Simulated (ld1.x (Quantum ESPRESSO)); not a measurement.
# Pseudopotential generation for ruthenium: PAW, PBE, part 2 of 2

Aim: build the potential from the settings below, then test how well it stands in for the atom: other configurations, scattering, ghost states and the plane-wave cutoff that it needs.

ld1.x (Quantum ESPRESSO) 7.5; PBE, scalar-relativistic. Step numbers count through all parts.

**3. Testing the new file in other configurations**

Ru.test.in

```
 &input
   title='Ru', zed=44., rel=1, dft='PBE', iswitch=2,
   config='[Kr] 4d8 5s0 5p0'
 /
 &test
   file_pseudo='Ru.UPF', nconf=8,
   configts(1)='4s2 4p6 4d8 5s0 5p0',
   configts(2)='4s2 4p6 4d7 5s1 5p0',
   configts(3)='4s2 4p6 4d7 5s0 5p0',
   configts(4)='4s2 4p6 4d6 5s0 5p0',
   configts(5)='4s2 4p6 4d6 5s2 5p0',
   configts(6)='4s2 4p6 4d6 5s1 5p0',
   configts(7)='4s2 4p6 4d7 5s0 5p1',
   configts(8)='4s2 4p5 4d7 5s1 5p0'
 /
```

Run with:

```bash
ld1.x < Ru.test.in > Ru.test.out
```

Ru.test.out, the pseudopotential blocks:

```text
     ---------------------- Testing the pseudopotential ----------------------

     Ru
     scalar relativistic calculation

     atomic number is 44.00   valence charge is 16.00
     dft =SLA  PW   PBX  PBC   lsd =0 sic =0 latt =0  beta=0.20 tr2=1.0E-14
     mesh =1233 r(mesh) = 101.06970 xmin = -7.00 dx = 0.01250

     n l     nl             e AE (Ry)        e PS (Ry)    De AE-PS (Ry)
     1 0     4S   1( 2.00)       -5.40904       -5.40904       -0.00000
     2 1     4P   1( 6.00)       -3.21552       -3.21552        0.00000
     3 2     4D   1( 8.00)       -0.23162       -0.23162        0.00000
     2 0     5S   1( 0.00)       -0.24960       -0.24959       -0.00000
     3 1     5P   1( 0.00)       -0.03818       -0.03819        0.00001

     eps = 2.3E-17  iter =  6

     Etot =   -9061.535057 Ry,   -4530.767529 Ha, -123288.465213 eV
     Etotps =  -431.021556 Ry,    -215.510778 Ha,   -5864.347026 eV

     Ekin =     260.684476 Ry,     130.342238 Ha,    3546.792976 eV
     Encl =    -588.819933 Ry,    -294.409966 Ha,   -8011.303313 eV
     Ehrt =     164.151050 Ry,      82.075525 Ha,    2233.388810 eV
     Ecxc =    -267.037149 Ry,    -133.518574 Ha,   -3633.225499 eV
     (Ecc =     -55.376830 Ry,     -27.688415 Ha,    -753.440150 eV)

     ---------------------- End of pseudopotential test ----------------------

     ---------------------- Testing the pseudopotential ----------------------

     Ru
     scalar relativistic calculation

     atomic number is 44.00   valence charge is 16.00
     dft =SLA  PW   PBX  PBC   lsd =0 sic =0 latt =0  beta=0.20 tr2=1.0E-14
     mesh =1233 r(mesh) = 101.06970 xmin = -7.00 dx = 0.01250

     n l     nl             e AE (Ry)        e PS (Ry)    De AE-PS (Ry)
     1 0     4S   1( 2.00)       -5.61314       -5.61294       -0.00020
     2 1     4P   1( 6.00)       -3.41149       -3.41104       -0.00045
     3 2     4D   1( 7.00)       -0.38235       -0.38206       -0.00029
     2 0     5S   1( 1.00)       -0.31159       -0.31156       -0.00002
     3 1     5P   1( 0.00)       -0.06706       -0.06705       -0.00001

     eps = 5.7E-15  iter = 17

     Etot =   -9061.510603 Ry,   -4530.755302 Ha, -123288.132501 eV
     Etotps =  -430.997361 Ry,    -215.498680 Ha,   -5864.017829 eV
     dEtot_ae =       0.024454 Ry
     dEtot_ps =       0.024196 Ry,   Delta E=       0.000258 Ry

     Ekin =     260.797442 Ry,     130.398721 Ha,    3548.329962 eV
     Encl =    -586.361059 Ry,    -293.180530 Ha,   -7977.848630 eV
     Ehrt =     161.316232 Ry,      80.658116 Ha,    2194.819146 eV
     Ecxc =    -266.749975 Ry,    -133.374988 Ha,   -3629.318307 eV
     (Ecc =     -55.376830 Ry,     -27.688415 Ha,    -753.440150 eV)

     ---------------------- End of pseudopotential test ----------------------

     ---------------------- Testing the pseudopotential ----------------------

     Ru
     scalar relativistic calculation

     atomic number is 44.00   valence charge is 16.00
     dft =SLA  PW   PBX  PBC   lsd =0 sic =0 latt =0  beta=0.20 tr2=1.0E-14
     mesh =1233 r(mesh) = 101.06970 xmin = -7.00 dx = 0.01250

     n l     nl             e AE (Ry)        e PS (Ry)    De AE-PS (Ry)
     1 0     4S   1( 2.00)       -6.15718       -6.15672       -0.00046
     2 1     4P   1( 6.00)       -3.95809       -3.95762       -0.00047
     3 2     4D   1( 7.00)       -0.92189       -0.92149       -0.00041
     2 0     5S   1( 0.00)       -0.77142       -0.77135       -0.00007
     3 1     5P   1( 0.00)       -0.44984       -0.44980       -0.00004

     eps = 7.1E-16  iter = 16

     Etot =   -9060.974636 Ry,   -4530.487318 Ha, -123280.840289 eV
     Etotps =  -430.461333 Ry,    -215.230666 Ha,   -5856.724797 eV
     dEtot_ae =       0.560422 Ry
     dEtot_ps =       0.560224 Ry,   Delta E=       0.000198 Ry

     Ekin =     260.315013 Ry,     130.157506 Ha,    3541.766179 eV
     Encl =    -577.180152 Ry,    -288.590076 Ha,   -7852.936030 eV
     Ehrt =     152.860594 Ry,      76.430297 Ha,    2079.774331 eV
     Ecxc =    -266.456787 Ry,    -133.228394 Ha,   -3625.329277 eV
     (Ecc =     -55.376830 Ry,     -27.688415 Ha,    -753.440150 eV)

     ---------------------- End of pseudopotential test ----------------------

     ---------------------- Testing the pseudopotential ----------------------

     Ru
     scalar relativistic calculation

     atomic number is 44.00   valence charge is 16.00
     dft =SLA  PW   PBX  PBC   lsd =0 sic =0 latt =0  beta=0.20 tr2=1.0E-14
     mesh =1233 r(mesh) = 101.06970 xmin = -7.00 dx = 0.01250

     n l     nl             e AE (Ry)        e PS (Ry)    De AE-PS (Ry)
     1 0     4S   1( 2.00)       -7.09306       -7.09194       -0.00112
     2 1     4P   1( 6.00)       -4.88131       -4.88025       -0.00105
     3 2     4D   1( 6.00)       -1.77401       -1.77302       -0.00099
     2 0     5S   1( 0.00)       -1.40128       -1.40105       -0.00023
     3 1     5P   1( 0.00)       -0.98924       -0.98899       -0.00025

     eps = 8.8E-16  iter = 15

     Etot =   -9059.637961 Ry,   -4529.818980 Ha, -123262.653900 eV
     Etotps =  -429.125340 Ry,    -214.562670 Ha,   -5838.547684 eV
     dEtot_ae =       1.897097 Ry
     dEtot_ps =       1.896217 Ry,   Delta E=       0.000880 Ry

     Ekin =     259.019646 Ry,     129.509823 Ha,    3524.141817 eV
     Encl =    -562.183644 Ry,    -281.091822 Ha,   -7648.898141 eV
     Ehrt =     139.675289 Ry,      69.837645 Ha,    1900.379125 eV
     Ecxc =    -265.636631 Ry,    -132.818316 Ha,   -3614.170485 eV
     (Ecc =     -55.376830 Ry,     -27.688415 Ha,    -753.440150 eV)

     ---------------------- End of pseudopotential test ----------------------

     ---------------------- Testing the pseudopotential ----------------------

     Ru
     scalar relativistic calculation

     atomic number is 44.00   valence charge is 16.00
     dft =SLA  PW   PBX  PBC   lsd =0 sic =0 latt =0  beta=0.20 tr2=1.0E-14
     mesh =1233 r(mesh) = 101.06970 xmin = -7.00 dx = 0.01250

     n l     nl             e AE (Ry)        e PS (Ry)    De AE-PS (Ry)
     1 0     4S   1( 2.00)       -5.85824       -5.85782       -0.00043
     2 1     4P   1( 6.00)       -3.64532       -3.64438       -0.00094
     3 2     4D   1( 6.00)       -0.56373       -0.56312       -0.00062
     2 0     5S   1( 2.00)       -0.38127       -0.38119       -0.00009
     3 1     5P   1( 0.00)       -0.09996       -0.09991       -0.00005

     eps = 8.4E-15  iter = 19

     Etot =   -9061.385604 Ry,   -4530.692802 Ha, -123286.431803 eV
     Etotps =  -430.872902 Ry,    -215.436451 Ha,   -5862.324473 eV
     dEtot_ae =       0.149453 Ry
     dEtot_ps =       0.148655 Ry,   Delta E=       0.000798 Ry

     Ekin =     260.729921 Ry,     130.364961 Ha,    3547.411295 eV
     Encl =    -583.236856 Ry,    -291.618428 Ha,   -7935.341678 eV
     Ehrt =     158.033087 Ry,      79.016543 Ha,    2150.149679 eV
     Ecxc =    -266.399053 Ry,    -133.199527 Ha,   -3624.543769 eV
     (Ecc =     -55.376830 Ry,     -27.688415 Ha,    -753.440150 eV)

     ---------------------- End of pseudopotential test ----------------------

     ---------------------- Testing the pseudopotential ----------------------

     Ru
     scalar relativistic calculation

     atomic number is 44.00   valence charge is 16.00
     dft =SLA  PW   PBX  PBC   lsd =0 sic =0 latt =0  beta=0.20 tr2=1.0E-14
     mesh =1233 r(mesh) = 101.06970 xmin = -7.00 dx = 0.01250

     n l     nl             e AE (Ry)        e PS (Ry)    De AE-PS (Ry)
     1 0     4S   1( 2.00)       -6.43449       -6.43368       -0.00081
     2 1     4P   1( 6.00)       -4.22270       -4.22168       -0.00102
     3 2     4D   1( 6.00)       -1.13202       -1.13121       -0.00080
     2 0     5S   1( 1.00)       -0.86537       -0.86518       -0.00019
     3 1     5P   1( 0.00)       -0.51463       -0.51447       -0.00015

     eps = 7.4E-15  iter = 16

     Etot =   -9060.767382 Ry,   -4530.383691 Ha, -123278.020454 eV
     Etotps =  -430.254705 Ry,    -215.127353 Ha,   -5853.913481 eV
     dEtot_ae =       0.767676 Ry
     dEtot_ps =       0.766851 Ry,   Delta E=       0.000824 Ry

     Ekin =     260.152661 Ry,     130.076331 Ha,    3539.557275 eV
     Encl =    -573.548177 Ry,    -286.774089 Ha,   -7803.520489 eV
     Ehrt =     149.174011 Ry,      74.587006 Ha,    2029.615821 eV
     Ecxc =    -266.033201 Ry,    -133.016600 Ha,   -3619.566088 eV
     (Ecc =     -55.376830 Ry,     -27.688415 Ha,    -753.440150 eV)

     ---------------------- End of pseudopotential test ----------------------

     ---------------------- Testing the pseudopotential ----------------------

     Ru
     scalar relativistic calculation

     atomic number is 44.00   valence charge is 16.00
     dft =SLA  PW   PBX  PBC   lsd =0 sic =0 latt =0  beta=0.20 tr2=1.0E-14
     mesh =1233 r(mesh) = 101.06970 xmin = -7.00 dx = 0.01250

     n l     nl             e AE (Ry)        e PS (Ry)    De AE-PS (Ry)
     1 0     4S   1( 2.00)       -5.73207       -5.73165       -0.00042
     2 1     4P   1( 6.00)       -3.53158       -3.53122       -0.00036
     3 2     4D   1( 7.00)       -0.49723       -0.49690       -0.00033
     2 0     5S   1( 0.00)       -0.39102       -0.39098       -0.00004
     3 1     5P   1( 1.00)       -0.12647       -0.12647       -0.00000

     eps = 5.2E-15  iter = 11

     Etot =   -9061.256214 Ry,   -4530.628107 Ha, -123284.671360 eV
     Etotps =  -430.742952 Ry,    -215.371476 Ha,   -5860.556415 eV
     dEtot_ae =       0.278843 Ry
     dEtot_ps =       0.278605 Ry,   Delta E=       0.000238 Ry

     Ekin =     260.584033 Ry,     130.292016 Ha,    3545.426379 eV
     Encl =    -584.124289 Ry,    -292.062144 Ha,   -7947.415820 eV
     Ehrt =     159.451363 Ry,      79.725681 Ha,    2169.446307 eV
     Ecxc =    -266.654058 Ry,    -133.327029 Ha,   -3628.013281 eV
     (Ecc =     -55.376830 Ry,     -27.688415 Ha,    -753.440150 eV)

     ---------------------- End of pseudopotential test ----------------------

     ---------------------- Testing the pseudopotential ----------------------

     Ru
     scalar relativistic calculation

     atomic number is 44.00   valence charge is 16.00
     dft =SLA  PW   PBX  PBC   lsd =0 sic =0 latt =0  beta=0.20 tr2=1.0E-14
     mesh =1233 r(mesh) = 101.06970 xmin = -7.00 dx = 0.01250

     n l     nl             e AE (Ry)        e PS (Ry)    De AE-PS (Ry)
     1 0     4S   1( 2.00)       -6.55139       -6.55181        0.00042
     2 1     4P   1( 5.00)       -4.32687       -4.32559       -0.00128
     3 2     4D   1( 7.00)       -1.19938       -1.19859       -0.00080
     2 0     5S   1( 1.00)       -0.87746       -0.87739       -0.00007
     3 1     5P   1( 0.00)       -0.51979       -0.51957       -0.00023

     eps = 3.3E-15  iter = 16

     Etot =   -9057.659995 Ry,   -4528.829998 Ha, -123235.742307 eV
     Etotps =  -427.145678 Ry,    -213.572839 Ha,   -5811.613015 eV
     dEtot_ae =       3.875062 Ry
     dEtot_ps =       3.875878 Ry,   Delta E=      -0.000816 Ry

     Ekin =     255.909457 Ry,     127.954729 Ha,    3481.825542 eV
     Encl =    -565.208930 Ry,    -282.604465 Ha,   -7690.059245 eV
     Ehrt =     147.873644 Ry,      73.936822 Ha,    2011.923418 eV
     Ecxc =    -265.719850 Ry,    -132.859925 Ha,   -3615.302730 eV
     (Ecc =     -55.376830 Ry,     -27.688415 Ha,    -753.440150 eV)

     ---------------------- End of pseudopotential test ----------------------
```

The tests as a table, with energies relative to 4s2 4p6 4d8 5s0 5p0.

```tsv
valence configuration	charge	ΔE all-electron (eV)	error AE − PS (meV)
4s2 4p6 4d7 5s1 5p0	0	0.333	+3.5
4s2 4p6 4d7 5s0 5p0	+1	7.625	+2.7
4s2 4p6 4d6 5s0 5p0	+2	25.811	+12
4s2 4p6 4d6 5s2 5p0	0	2.033	+11
4s2 4p6 4d6 5s1 5p0	+1	10.445	+11
4s2 4p6 4d7 5s0 5p1	0	3.794	+3.2
4s2 4p5 4d7 5s1 5p0	+1	52.723	-11
```

**4. Does it scatter like the atom?**

Taken from the files of the generation run. The phase is arctan(r·u′/u) with u = r·R, unwrapped, with energies in Ry. A pole is an energy at which the radial function vanishes at the test radius. The pseudo phase is shifted by a multiple of π to meet the all-electron one at the reference energy. Levels narrower than the energy grid can be missing from the poles. The last column is the largest difference on the grid between −1 and +1 Ry.

```tsv
channel	radius (bohr)	reference (Ry)	poles AE	poles PS	window around the reference with phases within 0.05 rad (Ry)	largest difference near zero (rad)
s	2.45	-0.25	-5.37, 3.23	-5.37, 3.20	the whole range	0.001
p	2.45	-0.04	-3.12, 4.62	-3.12, 4.64	the whole range	0.000
d	2.45	-0.23	0.31	0.30	the whole range	0.003
```

Phases (rad) along the scan:

```
E (Ry)    d AE    d PS    p AE    p PS
 -7.00   1.417   1.417   1.407   1.407
 -6.48   1.411   1.411   1.399   1.399
 -5.96   1.405   1.404   1.390   1.390
 -5.44   1.397   1.396   1.378   1.378
 -4.92   1.388   1.387   1.363   1.363
 -4.40   1.377   1.376   1.340   1.340
 -3.88   1.364   1.363   1.294   1.294
 -3.36   1.347   1.347   0.734   0.733
 -2.84   1.326   1.325  -1.715  -1.715
 -2.32   1.296   1.295  -1.787  -1.787
 -1.80   1.250   1.248  -1.833  -1.833
 -1.28   1.161   1.159  -1.883  -1.882
 -0.76   0.881   0.878  -1.950  -1.950
 -0.24  -0.906  -0.906  -2.059  -2.059
  0.28  -1.559  -1.560  -2.268  -2.268
  0.80  -1.714  -1.716  -2.759  -2.759
  1.32  -1.818  -1.821  -3.642  -3.641
  1.84  -1.938  -1.942  -4.191  -4.191
  2.36  -2.139  -2.146  -4.423  -4.422
  2.88  -2.611  -2.624  -4.541  -4.540
  3.40  -3.575  -3.582  -4.612  -4.612
  3.92  -4.176  -4.176  -4.662  -4.661
  4.44  -4.410  -4.410  -4.701  -4.699
  4.96  -4.525  -4.526  -4.733  -4.732
```

**5. Plane-wave convergence, by spherical Bessel functions**

This step uses the generator's waves and projectors in a separate script. Basis: spherical Bessel functions vanishing at 20 bohr, q² up to the cutoff; potential fixed at the reference.

All-electron valence levels (Ry): 4s -5.4090, 5s -0.2496, 4p -3.2155, 5p -0.0382, 4d -0.2316. The lowest levels of each channel (Ry) by cutoff; the last column sums, over occupied levels, occupation times the distance from the level at 400 Ry. A positive value at high cutoff is not a bound level.

```csv
cutoff (Ry),s #1,s #2,p #1,p #2,d #1,f #1,Σ f·Δε (mRy)
8,-4.9742,-0.2071,-2.4670,-0.0157,0.0563,0.1093,7664.8
12,-5.2743,-0.2340,-2.9489,-0.0253,-0.1336,0.1093,2653.1
15,-5.3416,-0.2407,-3.1103,-0.0297,-0.2072,0.1093,962.0
21,-5.4014,-0.2475,-3.1915,-0.0331,-0.2312,0.1093,163.4
25,-5.4065,-0.2484,-3.2096,-0.0349,-0.2312,0.1093,44.6
30,-5.4086,-0.2491,-3.2144,-0.0362,-0.2314,0.1093,9.8
35,-5.4088,-0.2494,-3.2149,-0.0372,-0.2316,0.1093,4.8
40,-5.4088,-0.2495,-3.2149,-0.0376,-0.2316,0.1093,4.4
50,-5.4090,-0.2496,-3.2154,-0.0379,-0.2316,0.1093,1.5
55,-5.4090,-0.2496,-3.2155,-0.0379,-0.2316,0.1093,0.7
70,-5.4091,-0.2496,-3.2155,-0.0379,-0.2316,0.1093,0.4
400,-5.4091,-0.2496,-3.2155,-0.0379,-0.2316,0.1093,0.0
```

The sum stays within 10 mRy from 30 Ry and within 1 mRy from 55 Ry. The sum leaves out empty levels, which can need more. Ghost test: no level below the all-electron spectrum of its channel (s, p, d, f tested).

**6. Results**

The summary covers parts 1 to 2.

| quantity | value |
| --- | --- |
| cutoffs for 10 and 1 mRy, occupied levels | 30 Ry and 55 Ry |
| bound ghosts | none found |
| largest test error (AE − PS) | +12 meV, for 4s2 4p6 4d6 5s0 5p0 |
| largest phase difference near zero energy, channels read | 0.003 rad |
| lowest eigenvalue of the overlap (Bessel basis) | 0.112 (p) |

In words: The worst unpolarised test, 4s2 4p6 4d6 5s0 5p0, is off by 12 meV on 25.8 eV; by total energies transferability rates as good. It counts as soft on the atom at that tolerance, with 30 Ry needed at the looser tolerance. No bound ghost shows below the valence levels. Near zero energy the phases of the channels with partial waves agree within 0.003 rad. These are tests on the free atom; a crystal test is still owed.

Run time: the calculation behind this took 2 s (wall time) on one thread (processor not recorded).
